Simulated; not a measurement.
Relaxation of a periodic cell of 25 atoms, Bi8HCl8O8 (host BiClO, host structure P4/nmm, interstitial H), cell charge +1, to a largest force component of 0.08 eV/Å in at most 25 steps.

Computed with DFT PBEsol, scalar-relativistic, plane waves, PAW. Settings: cutoff 420 eV, k mesh 1x1x1, fermi-dirac smearing 0.05 eV, no spin polarisation.

```xyz
25
Lattice="7.7868 0.0000 0.0000 0.0000 7.7868 0.0000 0.0000 0.0000 7.4932" Properties=species:S:1:pos:R:3:forces:R:3
Bi 0.000 1.947 6.237 -0.33 0.35 0.33
Bi 1.947 0.000 1.257 -0.89 -0.05 -1.46
Cl 1.947 0.000 4.897 0.73 0.02 -1.10
Cl 0.000 1.947 2.596 0.06 -0.07 -0.01
O 0.000 0.000 0.000 0.26 0.00 0.17
O 1.947 1.947 0.000 0.09 -0.21 0.08
Bi 0.000 5.840 6.237 -0.33 -0.35 0.33
Bi 1.947 3.893 1.257 -0.41 0.03 -0.47
Cl 1.947 3.893 4.897 0.04 0.00 0.01
Cl 0.000 5.840 2.596 0.06 0.07 -0.01
O 0.000 3.893 0.000 -0.06 0.00 0.08
O 1.947 5.840 0.000 0.08 0.21 0.08
Bi 3.893 1.947 6.237 0.27 0.26 0.38
Bi 5.840 0.000 1.257 0.37 -0.03 -0.49
Cl 5.840 0.000 4.897 -0.06 0.00 -0.02
Cl 3.893 1.947 2.596 -0.31 -1.08 0.62
O 3.893 0.000 0.000 -0.25 0.01 0.15
O 5.840 1.947 0.000 -0.02 0.09 0.07
Bi 3.893 5.840 6.237 0.27 -0.25 0.37
Bi 5.840 3.893 1.257 0.50 0.04 -0.75
Cl 5.840 3.893 4.897 -0.06 0.00 0.00
Cl 3.893 5.840 2.596 -0.24 0.93 0.52
O 3.893 3.893 0.000 -0.02 -0.01 0.06
O 5.840 5.840 0.000 -0.01 -0.10 0.08
H 3.119 0.040 3.127 0.26 0.15 0.97
```

Task: Where does it end, and by what steps?

Result: The forces met the threshold. The threshold is loose, so the end isn't yet a minimum. The force dipped under the threshold on the way, but the program's further checks kept it going. Limits of this set-up: coarse k mesh, charged cell in a uniform background, uncorrected. After 9 steps the energy has fallen by 1.961 eV; H25 moved furthest, 1.09 Å. Joined: Cl16–H25.

```
step  energy less start (eV)  largest force component (eV/Å)  accepted
   0                  0.0000                           1.461       yes
   1                 -0.8845                           1.025       yes
   2                 -1.2937                           0.659       yes
   3                 -1.4728                           0.584       yes
   4                 -1.6404                           0.594       yes
   5                 -1.7900                           0.421       yes
   6                 -1.8988                           0.234       yes
   7                 -1.9533                           0.065       yes
   8                 -1.9533                           0.065       yes
   9                 -1.9610                           0.033       yes
```

```xyz
25
Lattice="7.7868 0.0000 0.0000 0.0000 7.7868 0.0000 0.0000 0.0000 7.4932" Properties=species:S:1:pos:R:3
Bi -0.026 1.926 6.237
Bi 1.917 -0.073 1.147
Cl 2.041 0.051 4.653
Cl 0.000 1.911 2.557
O 0.005 -0.057 -0.073
O 1.954 1.913 -0.023
Bi -0.042 5.758 6.181
Bi 1.926 3.883 1.203
Cl 1.961 3.874 4.883
Cl -0.006 5.795 2.549
O -0.011 3.876 -0.024
O 1.936 5.797 -0.070
Bi 3.932 1.946 6.300
Bi 5.871 -0.064 1.204
Cl 5.871 -0.037 4.889
Cl 3.811 1.804 2.814
O 3.901 -0.038 -0.025
O 5.851 1.928 0.020
Bi 3.916 5.774 6.238
Bi 5.897 3.906 1.254
Cl 5.861 3.868 4.892
Cl 3.910 5.808 2.555
O 3.919 3.858 0.024
O 5.868 5.783 -0.027
H 2.936 0.934 3.716
```

Time of the run: 50 s on 1 thread of Arm Neoverse V2, with other jobs on the host, peak memory 0.61 GiB.
